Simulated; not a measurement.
# RaSe (NiAs type): a single-point run

Aim: a sound single-point run of RaSe (NiAs type). The structure is shown as the input types it.

Program: an electronic-structure code. Level of theory: DFT PBEsol, scalar-relativistic, plane waves, PAW. These are calculated values, not measurements.

### 1 Input and run

input.yaml reads:

```yaml
crystal:
  lattice:
    - [4.656894585879, 2.886752898315e-11, 0.0]
    - [-2.328447292965, 4.032989014103, 0.0]
    - [0.0, 0.0, 8.192499287]
  atoms:
    - { symbol: RAx, position: [0.0, 0.0, 0.0] }
    - { symbol: Ra, position: [0.0, 0.0, 0.5] }
    - { symbol: Se, position: [0.3333333333333, 0.6666666666667, 0.25] }
    - { symbol: Se, position: [0.6666666666667, 0.3333333333333, 0.75] }
basis:
  ecutwfc: 600
  ecutrho_ratio: 5
kpoints:
  mp_grid: { grid: [6, 6, 4] }
hamiltonian:
  xc: pbesol
scf:
  occupations: { method: gaussian, width: 0.05 }
  max_iter: 50
output:
  forces: true
  stress: true
```

On the command line:

```
dft run input.yaml --threads 4 --pin off --max-ram 4096MiB --backend cpu --events-out ev --progress --plain --runs-dir out
```

Q: Will this input give a usable result? If not, why, and what should change?

Nothing was computed: the input was turned down at the start. The line that matters: «line 7 column 17: `RAx` is not an element symbol (H … Og, case-exact)»

The element symbol can't be resolved, so no basis or potential can be found for that atom.

Remedy: write the element's symbol correctly.

Time and hardware: the run behind this (4 atoms in its input) lasted 0.05 s of wall time on 4 threads of AMD EPYC 7R43 (Zen 3). The host was shared, so the time is rough. The program was a development build.
